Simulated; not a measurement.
# Tl2Br3: a trial structure relaxed, part 3 of 3

Aim: relax Tl2Br3 from this start, A-type sesquioxide type (P-3m1, No. 164), and see where it ends.

DFT PBE, scalar-relativistic, plane waves, PAW. The steps go on from the part before.

### Step 4. The relaxation

input.yaml

```yaml
crystal:
  lattice:
    - [4.920115946, 0.0, 0.0]
    - [-2.460057973, 4.2609453988, 0.0]
    - [0.0, 0.0, 8.676344301]
  atoms:
    - { symbol: Tl, position: [0.3333333333, 0.6666666667, 0.2044495312] }
    - { symbol: Tl, position: [0.6666666667, 0.3333333333, 0.7955504688] }
    - { symbol: Br, position: [0.0, 0.0, 0.0] }
    - { symbol: Br, position: [0.3333333333, 0.6666666667, 0.6560480531] }
    - { symbol: Br, position: [0.6666666667, 0.3333333333, 0.3439519469] }
basis:
  ecutwfc: 420
kpoints:
  mp_grid: { grid: [12, 12, 6] }
hamiltonian:
  xc: pbe
scf:
  occupations: { method: gaussian, width: 0.1 }
output:
  forces: true
  stress: true
  eigenvalues: true
relax:
  adjacent_minimum: "off"
  f_tol: 0.01
  max_steps: 80
  cell: { stress_tol: 0.05 }
```

On the command line:

```sh
dft run input.yaml --threads 1 --pin off --max-ram 2560MiB --backend cpu --events-out ev --progress --plain --runs-dir out
```

Standard output:

```text
Warning: RAYON_NUM_THREADS=1 ignored (pool sized by the plan → 1); use --threads N
Engine: dft, aarch64-unknown-linux-gnu
Pseudopotentials: kind: paw
Pseudopotential: Tl, paw, valence charge 13, recommended cutoff 420 eV (normal), Tl.paw
Pseudopotential: Br, paw, valence charge 7, recommended cutoff 420 eV (normal), Br.paw
Functional definition: PBE
  parameter kappa = 0.804
  parameter beta = 0.06672455060314922
  exchange = pbe_x(kappa = kappa, mu = beta*pi^2/3)
  correlation = pbe_c(beta = beta)
Crystal: 5 atoms, lattice volume = 181.894 Å³
Basis set: ecut = 420 eV, 3551 PW (Γ), exchange–correlation on 72×72×120 points (8 copies of the dense FFT grid, shifted against one another)
Bands: 29, of which v1, the nominal top of the filled ones, is band 24 counted from 1 (23 counted from 0)
Symmetry: 12 space group operations
Space group: P-3m1 (ITA 164), of the structure as read, at distance tolerance 5.7e-5 Å
k-points: 100 of 864
Non-local potential: Tl, projectors of the file, l = 0: 2, l = 1: 2, l = 2: 2, l = 3: 1
Non-local potential: Br, projectors of the file, l = 0: 2, l = 1: 2, l = 2: 2
PAW form: soft (Blöchl's): semilocal exchange-correlation on the pseudo side does not see the compensation charge
PAW one-centre angular grid: Tl, 590 points (default); XC on 64 Gauss nodes
PAW one-centre angular grid: Br, 110 points (default); XC on 64 Gauss nodes
Initial density: superposition of atomic densities (neutral atoms: chi_scale 0, normalization atom), corrected by the library's trained network
Initial wavefunctions: pseudopotential atomic-orbital guess
Functional: x = pbe(κ = 0.804, μ = 0.2195149727645171), c = pbe(β = 0.06672455060314922)
SCF iter   1: F=—  HF=-31241.030906 eV  |F-HF|=—  |Δ(HF+E_count)|=         —  Δρ=3.58e-3  dr2=2.45e-2  ethr=1.77e-3  ⟨swp⟩=7.5  Hψ=13245  notcnv=0
preconditioner: auto → LDOS  [metal: Δε(μ)=0.021 eV  Ē_g=11.287 eV  σ=0.100 eV  W_gap=0.12  n_scr=36 (ndim 8)  ℏωp=18.9 eV  f_vac=0.080  D(μ)=3.51/eV (n_scr^D=22)  β→1.0]
SCF iter   2: F=—  HF=-31241.021337 eV  |F-HF|=—  |Δ(HF+E_count)|=   9.57e-3  Δρ=1.14e-3  dr2=5.50e-3  ethr=5.22e-5  ⟨swp⟩=2.0  Hψ=6084  notcnv=0  defer=2
SCF iter   3: F=—  HF=-31241.020482 eV  |F-HF|=—  |Δ(HF+E_count)|=   8.55e-4  Δρ=5.58e-4  dr2=1.32e-3  ethr=1.17e-5  ⟨swp⟩=2.3  Hψ=5068  notcnv=0  defer=2
SCF iter   4: F=—  HF=-31241.020283 eV  |F-HF|=—  |Δ(HF+E_count)|=   2.00e-4  Δρ=3.22e-4  dr2=6.99e-4  ethr=2.81e-6  ⟨swp⟩=2.0  Hψ=4878  notcnv=0  defer=2
SCF iter   5: F=—  HF=-31241.020156 eV  |F-HF|=—  |Δ(HF+E_count)|=   1.27e-4  Δρ=1.05e-4  dr2=5.12e-5  ethr=1.49e-6  ⟨swp⟩=2.6  Hψ=5053  notcnv=0  defer=2
SCF iter   6: F=—  HF=-31241.020083 eV  |F-HF|=—  |Δ(HF+E_count)|=   7.34e-5  Δρ=3.72e-5  dr2=5.35e-6  ethr=1.09e-7  ⟨swp⟩=2.9  Hψ=4999  notcnv=0  defer=2
SCF iter   7: F=—  HF=-31241.020082 eV  |F-HF|=—  |Δ(HF+E_count)|=   6.45e-7  Δρ=6.89e-6  dr2=1.06e-7  ethr=1.14e-8  ⟨swp⟩=2.8  Hψ=5469  notcnv=0  defer=2
SCF iter   8: F=-31241.020082 eV  HF=-31241.020082 eV  |F-HF|=1.81e-9  |Δ(HF+E_count)|=   6.16e-8  Δρ=2.36e-6  dr2=8.49e-9  ethr=2.13e-10  ⟨swp⟩=8.6  Hψ=13176  notcnv=0
SCF 1 converged in 8 iterations: F = -31241.020082 eV  dr2 = 8.49e-9
relax step   1: F+E_penalty+E_count = -31241.02008217 eV  Δ(F+E_penalty+E_count) = +0.000e0 eV  max|allowed force component| = 1.567e-2 eV/Å  Δτ_max = 0.0000 Å  P = +0.102 GPa  Ω = 181.894 Å³  (8 SCF iters, dr2 threshold 1.00e-7 eV, accepted)
Crystal: 5 atoms, lattice volume = 182.736 Å³
Basis set: ecut = 420 eV, 3575 PW (Γ), exchange–correlation on 72×72×120 points (8 copies of the dense FFT grid, shifted against one another)
Initial density: handed on by an earlier stage of this run
Initial wavefunctions: those handed on with the density
iter 1 solved again at ethr=1.72e-6 eV; its pass at ethr=3.10e-3 eV (dr2=8.07e-4 eV) is discarded
SCF iter   1: F=—  HF=-31241.023988 eV  |F-HF|=—  |Δ(HF+E_count)|=         —  Δρ=4.37e-4  dr2=6.30e-4  ethr=1.72e-6  ⟨swp⟩=2.9  Hψ=16929  notcnv=0
preconditioner: auto → LDOS  [metal: Δε(μ)=0.015 eV  Ē_g=11.285 eV  σ=0.100 eV  W_gap=0.08  n_scr=36 (ndim 8)  ℏωp=18.8 eV  f_vac=0.079  D(μ)=3.75/eV (n_scr^D=22)  β→1.0]
SCF iter   2: F=—  HF=-31241.024044 eV  |F-HF|=—  |Δ(HF+E_count)|=   5.62e-5  Δρ=4.80e-4  dr2=7.63e-4  ethr=1.34e-6  ⟨swp⟩=2.0  Hψ=4972  notcnv=0
SCF iter   3: F=—  HF=-31241.023829 eV  |F-HF|=—  |Δ(HF+E_count)|=   2.15e-4  Δρ=8.42e-5  dr2=2.25e-5  ethr=1.34e-6  ⟨swp⟩=2.0  Hψ=4391  notcnv=0
SCF iter   4: F=—  HF=-31241.023759 eV  |F-HF|=—  |Δ(HF+E_count)|=   7.03e-5  Δρ=2.77e-5  dr2=3.09e-6  ethr=4.79e-8  ⟨swp⟩=2.6  Hψ=5359  notcnv=0
SCF iter   5: F=—  HF=-31241.023757 eV  |F-HF|=—  |Δ(HF+E_count)|=   1.07e-6  Δρ=1.64e-5  dr2=5.88e-7  ethr=6.58e-9  ⟨swp⟩=2.0  Hψ=4968  notcnv=0
SCF iter   6: F=-31241.023757 eV  HF=-31241.023757 eV  |F-HF|=3.66e-9  |Δ(HF+E_count)|=   1.57e-7  Δρ=1.59e-6  dr2=4.44e-9  ethr=7.87e-10  ⟨swp⟩=5.6  Hψ=12380  notcnv=0
SCF 2 converged in 6 iterations: F = -31241.023757 eV  dr2 = 4.44e-9
relax step   2: F+E_penalty+E_count = -31241.02375728 eV  Δ(F+E_penalty+E_count) = -3.675e-3 eV  max|allowed force component| = 5.702e-3 eV/Å  Δτ_max = 0.0078 Å  P = +0.070 GPa  Ω = 182.736 Å³  energy of the carried Pulay correction = -1.006e-4 eV  (6 SCF iters, dr2 threshold 3.70e-7 eV, accepted)
Crystal: 5 atoms, lattice volume = 186.253 Å³
Basis set: ecut = 420 eV, 3625 PW (Γ), exchange–correlation on 72×72×120 points (8 copies of the dense FFT grid, shifted against one another)
iter 1 solved again at ethr=2.50e-5 eV; its pass at ethr=3.10e-3 eV (dr2=1.17e-2 eV) is discarded
SCF iter   1: F=—  HF=-31241.040602 eV  |F-HF|=—  |Δ(HF+E_count)|=         —  Δρ=1.63e-3  dr2=1.20e-2  ethr=2.50e-5  ⟨swp⟩=2.4  Hψ=19490  notcnv=0
preconditioner: auto → LDOS  [metal: Δε(μ)=0.008 eV  Ē_g=11.263 eV  σ=0.100 eV  W_gap=0.04  n_scr=36 (ndim 8)  ℏωp=18.7 eV  f_vac=0.085  D(μ)=4.48/eV (n_scr^D=36)  β→1.0]
SCF iter   2: F=—  HF=-31241.040535 eV  |F-HF|=—  |Δ(HF+E_count)|=   6.68e-5  Δρ=1.45e-3  dr2=6.66e-3  ethr=2.50e-5  ⟨swp⟩=2.0  Hψ=4973  notcnv=0
SCF iter   3: F=—  HF=-31241.038801 eV  |F-HF|=—  |Δ(HF+E_count)|=   1.73e-3  Δρ=3.87e-4  dr2=1.09e-3  ethr=1.42e-5  ⟨swp⟩=2.0  Hψ=4961  notcnv=0
SCF iter   4: F=—  HF=-31241.038662 eV  |F-HF|=—  |Δ(HF+E_count)|=   1.40e-4  Δρ=1.93e-4  dr2=2.65e-4  ethr=2.31e-6  ⟨swp⟩=2.0  Hψ=4812  notcnv=0
SCF iter   5: F=—  HF=-31241.038574 eV  |F-HF|=—  |Δ(HF+E_count)|=   8.75e-5  Δρ=7.14e-5  dr2=3.13e-5  ethr=5.64e-7  ⟨swp⟩=2.2  Hψ=3495  notcnv=0
SCF iter   6: F=—  HF=-31241.038568 eV  |F-HF|=—  |Δ(HF+E_count)|=   6.04e-6  Δρ=1.52e-5  dr2=1.01e-6  ethr=6.66e-8  ⟨swp⟩=2.5  Hψ=4811  notcnv=0
SCF iter   7: F=-31241.038568 eV  HF=-31241.038568 eV  |F-HF|=5.20e-8  |Δ(HF+E_count)|=   2.88e-7  Δρ=3.48e-6  dr2=6.37e-8  ethr=5.69e-10  ⟨swp⟩=6.9  Hψ=14325  notcnv=0
SCF 3 converged in 7 iterations: F = -31241.038568 eV  dr2 = 6.37e-8
relax step   3: F+E_penalty+E_count = -31241.03856831 eV  Δ(F+E_penalty+E_count) = -1.481e-2 eV  max|allowed force component| = 1.722e-2 eV/Å  Δτ_max = 0.0230 Å  P = -0.099 GPa  Ω = 186.253 Å³  energy of the carried Pulay correction = -5.127e-4 eV  (7 SCF iters, dr2 threshold 2.67e-7 eV, accepted)
[... 12 lines left out ...]
relax step   4: F+E_penalty+E_count = -31241.04381433 eV  Δ(F+E_penalty+E_count) = -5.246e-3 eV  max|allowed force component| = 1.847e-2 eV/Å  Δτ_max = 0.0263 Å  P = -0.123 GPa  Ω = 188.503 Å³  energy of the carried Pulay correction = -7.697e-4 eV  (7 SCF iters, dr2 threshold 8.85e-8 eV, accepted)
[... 13 lines left out ...]
relax step   5: F+E_penalty+E_count = -31241.04257460 eV  Δ(F+E_penalty+E_count) = +1.240e-3 eV  max|allowed force component| = 2.182e-2 eV/Å  Δτ_max = 0.0092 Å  P = +0.262 GPa  Ω = 184.535 Å³  energy of the carried Pulay correction = -3.131e-4 eV  (8 SCF iters, dr2 threshold 4.04e-8 eV, rejected (line search))
[... 16 lines left out ...]
relax step   6: F+E_penalty+E_count = -31241.04452161 eV  Δ(F+E_penalty+E_count) = -7.073e-4 eV  max|allowed force component| = 2.744e-3 eV/Å  Δτ_max = 0.0065 Å  P = -0.003 GPa  Ω = 187.378 Å³  energy of the carried Pulay correction = -6.419e-4 eV  (11 SCF iters, accepted)
Basis set: ecut = 420 eV, 3601 PW (Γ), exchange–correlation on 64×64×128 points (8 copies of the dense FFT grid, shifted against one another)
Initial wavefunctions: pseudopotential atomic-orbital guess (no wavefunctions were taken with the density)
iter 1 solved again at ethr=2.26e-7 eV; its pass at ethr=3.10e-3 eV (dr2=1.06e-4 eV) is discarded
SCF iter   1: F=—  HF=-31241.044914 eV  |F-HF|=—  |Δ(HF+E_count)|=         —  Δρ=7.33e-5  dr2=1.07e-6  ethr=2.26e-7  ⟨swp⟩=4.5  Hψ=22903  notcnv=0
preconditioner: auto → LDOS  [metal: Δε(μ)=0.003 eV  Ē_g=11.295 eV  σ=0.100 eV  W_gap=0.02  n_scr=36 (ndim 8)  ℏωp=18.6 eV  f_vac=0.087  D(μ)=4.99/eV (n_scr^D=36)  β→1.0]
SCF iter   2: F=—  HF=-31241.045116 eV  |F-HF|=—  |Δ(HF+E_count)|=   2.03e-4  Δρ=6.38e-6  dr2=6.07e-8  ethr=2.28e-9  ⟨swp⟩=2.4  Hψ=5328  notcnv=0
SCF iter   3: F=—  HF=-31241.045116 eV  |F-HF|=—  |Δ(HF+E_count)|=   4.31e-9  Δρ=3.27e-6  dr2=1.42e-8  ethr=1.29e-10  ⟨swp⟩=2.0  Hψ=4968  notcnv=0
SCF iter   4: F=—  HF=-31241.045116 eV  |F-HF|=—  |Δ(HF+E_count)|=   3.89e-9  Δρ=7.07e-7  dr2=9.68e-10  ethr=3.02e-11  ⟨swp⟩=2.0  Hψ=4100  notcnv=0
SCF iter   5: F=—  HF=-31241.045116 eV  |F-HF|=—  |Δ(HF+E_count)|=  1.71e-10  Δρ=4.06e-7  dr2=4.17e-10  ethr=2.06e-12  ⟨swp⟩=2.7  Hψ=4945  notcnv=0
SCF iter   6: F=—  HF=-31241.045116 eV  |F-HF|=—  |Δ(HF+E_count)|=  8.00e-11  Δρ=2.12e-7  dr2=1.49e-10  ethr=1.00e-12  ⟨swp⟩=2.0  Hψ=4947  notcnv=0
SCF iter   7: F=-31241.045116 eV  HF=-31241.045116 eV  |F-HF|=1.09e-11  |Δ(HF+E_count)|=  3.27e-11  Δρ=3.63e-8  dr2=2.95e-12  ethr=1.00e-12  ⟨swp⟩=3.0  Hψ=12205  notcnv=0
SCF 7 converged in 7 iterations: F = -31241.045116 eV  dr2 = 2.95e-12
relax step   7: F+E_penalty+E_count = -31241.04511618 eV  Δ(F+E_penalty+E_count) = -5.946e-4 eV  max|allowed force component| = 2.784e-3 eV/Å  Δτ_max = 0.0000 Å  P = +0.001 GPa  Ω = 187.378 Å³  stress off target by 5.30e-3 GPa  SCF on the basis re-selected at this cell (its energy is not comparable with the rows above)  (7 SCF iters)
basis re-selected at this cell: Δ(F+E_penalty+E_count) = -5.946e-4 eV, ΔP = +0.003 GPa vs the last step (what re-selecting the basis moved, of the pressure what is left beyond the Pulay correction that the steps carried, after the strain that the cell walked since its last selection, with what the two solves' SCF thresholds leave and, on support functions, any second-order correction that the steps lacked; it is no measure of the basis error at this ecutwfc). The dense FFT grid was sized anew with the basis: this SCF ran on 32×32×64 points, the steps before it on 36×36×60, so part of this shift can come from that change (see relax.cell in the input reference). This SCF's stress stands 5.30e-3 GPa from its target on what of the cell is left free (relax.cell.stress_tol is 5.00e-2 GPa) and its largest allowed force component is 2.78e-3 eV/Å (relax.f_tol is 1.00e-2 eV/Å): within both
SCF converged after 7 iterations
Free energy (F): -31241.045116 eV
Harris-Foulkes:  -31241.045116 eV  (|F-HF|=1.09e-11)
Internal energy: -31241.020170 eV  (E = F + TS)
E sigma→0 (E₀):  -31241.032643 eV
Entropy (-TS):   -0.024946 eV (-4.989 meV/atom)
Fermi energy:    2.828861 eV
--- Per-component energies (eV) ---
  E_band       = -191.102268
  E_kinetic    = 1062.137956
  E_local      = -3272.655852  (includes V_loc(G=0)·N_el)
  E_nonlocal   = 846.571533
  E_hartree    = 1171.017647
  E_xc         = -1251.524424
  E_vxc        = -589.928585  (∫ρ·V_xc dr)
  E_paw        = -27067.817073  (= ΣΔE_a)
  E_vpaw       = -579.262629  (= ΣTr[D̂ρ^β])
  E_aug_tail   = 0.000067  (compensation charges beyond the density's cutoff)
  E_ewald      = -2728.750024
  E_smearing   = -0.024946  (= −TS)
  E_closure    = -0.000000  (closes the sum)
  Σ components = -31241.045116   (vs F -31241.045116, Δ=0.00e0)
--- Forces (eV/Å), atoms counted from 1 ---
  atom   1  Tl    -0.00000000     0.00000000    -0.00278435
  atom   2  Tl    -0.00000000     0.00000000     0.00278435
  atom   3  Br     0.00000000    -0.00000000     0.00000000
  atom   4  Br    -0.00000000     0.00000000     0.00195612
  atom   5  Br    -0.00000000    -0.00000000    -0.00195612
  max |Σ_I F_I| component: 5.55e-17 eV/Å
--- Stress (GPa, compression-positive) ---
       -0.001727      -0.000000       0.000000
        0.000000      -0.001727      -0.000000
        0.000000      -0.000000       0.005296
  P = ⅓ Tr σ = 0.0006 GPa (0.006 kbar)
--- Band table (eV; the first three rows and the last of 100) ---
  k-point 0: bands = ["-11.0449", "-10.7740", "-10.6907", "-7.1299", "-7.1299", "-7.1160", "-7.1160", "-7.0993", "-7.0914", "-7.0770", "-7.0770", "-7.0631", "-7.0631", "-1.8164", "-1.3205", "1.1820", "1.1820", "1.3430", "1.3430", "1.5685", "1.5685", "1.6054", "1.7658", "2.8728", "5.7347", "7.4993", "7.5166", "7.5166", "8.3202"]
  k-point 1: bands = ["-11.0399", "-10.7939", "-10.6756", "-7.1301", "-7.1301", "-7.1158", "-7.1158", "-7.0994", "-7.0915", "-7.0770", "-7.0770", "-7.0631", "-7.0631", "-1.8103", "-1.3276", "1.1772", "1.1772", "1.3526", "1.3526", "1.5023", "1.5637", "1.5637", "1.9116", "2.8316", "5.7131", "7.4848", "7.4848", "7.4975", "8.3734"]
  k-point 2: bands = ["-11.0289", "-10.8256", "-10.6549", "-7.1305", "-7.1305", "-7.1154", "-7.1154", "-7.0996", "-7.0917", "-7.0771", "-7.0771", "-7.0631", "-7.0631", "-1.7974", "-1.3425", "1.1687", "1.1687", "1.3718", "1.3718", "1.4036", "1.5529", "1.5529", "2.1203", "2.7243", "5.6729", "7.4298", "7.4298", "7.4901", "8.4728"]
  k-point 99: bands = ["-10.9156", "-10.7021", "-10.7021", "-7.1162", "-7.0864", "-7.0864", "-7.0828", "-7.0651", "-7.0651", "-7.0562", "-7.0405", "-6.9998", "-6.9998", "-2.0156", "-2.0156", "0.1164", "0.5959", "0.5959", "0.9391", "1.2557", "1.2557", "1.4369", "2.8521", "2.8521", "7.4534", "7.8638", "7.8638", "8.0909", "8.0909"]
--- Relaxed structure (6 steps of the walk, 5 accepted, 1 SCFs on fresh bases) ---
  F+E_penalty+E_count = -31241.04511618 eV   max|allowed force component| = 2.784e-3 eV/Å   (the final SCF, on the basis selected at the relaxed cell)
  cell:  # Å, volume = 187.3784 Å³
    - [4.756491659251792, 0.0, 0.0]
    - [-2.378245829625896, 4.119242609800849, -5.175440149493826e-32]
    - [0.0, -1.0538482999305448e-31, 9.563468052599642]
  atoms:
    - { symbol: Tl, position: [0.33333333333333326, 0.6666666666666665, 0.20018771731308263] }
    - { symbol: Tl, position: [0.6666666666666666, 0.33333333333333326, 0.7998122826869173] }
    - { symbol: Br, position: [-8.512336061559006e-34, 2.6517094094312095e-34, -5.99811423727227e-20] }
    - { symbol: Br, position: [0.33333333333333326, 0.6666666666666665, 0.654061893447047] }
    - { symbol: Br, position: [0.6666666666666666, 0.33333333333333326, 0.34593810655295304] }
```

It took 4.1 min on 1 thread of Arm Neoverse V1, shared host; peak memory 0.67 GiB.

The steps of the relaxation:

```
step  energy from step 1 (eV/cell)  largest force component (eV/Å)  pressure (GPa)  volume (Å³)
   1                        0.0000                          0.0157            0.10       181.89
   2                       -0.0037                          0.0057            0.07       182.74
   3                       -0.0185                          0.0172           -0.10       186.25
   4                       -0.0237                          0.0185           -0.12       188.50
   5                       -0.0225                          0.0218            0.26       184.54
   6                       -0.0244                          0.0027            0.00       187.38
   7                       -0.0250                          0.0028            0.00       187.38
```

Step 1 is the start. Step 7 repeats the geometry before it on a plane-wave basis chosen anew for that cell, so its energy need not be comparable with the rows above. Step 5 was tried and not accepted.

|  | before | after | change |
| --- | --- | --- | --- |
| a (Å) | 4.920 | 4.756 | -3.3 % |
| b (Å) | 4.920 | 4.756 | -3.3 % |
| c (Å) | 8.676 | 9.563 | +10.2 % |
| volume (Å³/atom) | 36.38 | 37.48 | +3.0 % |
| shortest distance (Å) | 3.088 | 3.080 | -0.3 % |
| space group (0.01 Å) | P-3m1 | P-3m1 | same |

Forces and stress were held to the start's 12 operations: a distortion of lower symmetry was not tested.

### Step 5. Results

This closing draws on all 3 parts. Changes of volume or cell count from the first structure of part 1.

Formation energies count from the elements, computed with the same settings in runs not shown here.

| quantity | value |
| --- | --- |
| cell | a = 4.756 Å, b = 4.756 Å, c = 9.563 Å, α = 90.00°, β = 90.00°, γ = 120.00° |
| space group | P-3m1 (No. 164) |
| volume | 37.48 Å³/atom |
| gap on the mesh | none (metal) |
| formation energy from the elements | -0.637 eV/atom |

**Reading.** The space group stayed P-3m1, and from the first guess the volume went from 28.77 to 37.48 Å³/atom. With -0.64 eV/atom it lies under the elements, which doesn't yet make it stable against other compounds of them. The runs treat Tl without spin-orbit coupling. Spin polarisation is off in the runs that give these values; a magnetic solution could lie lower.
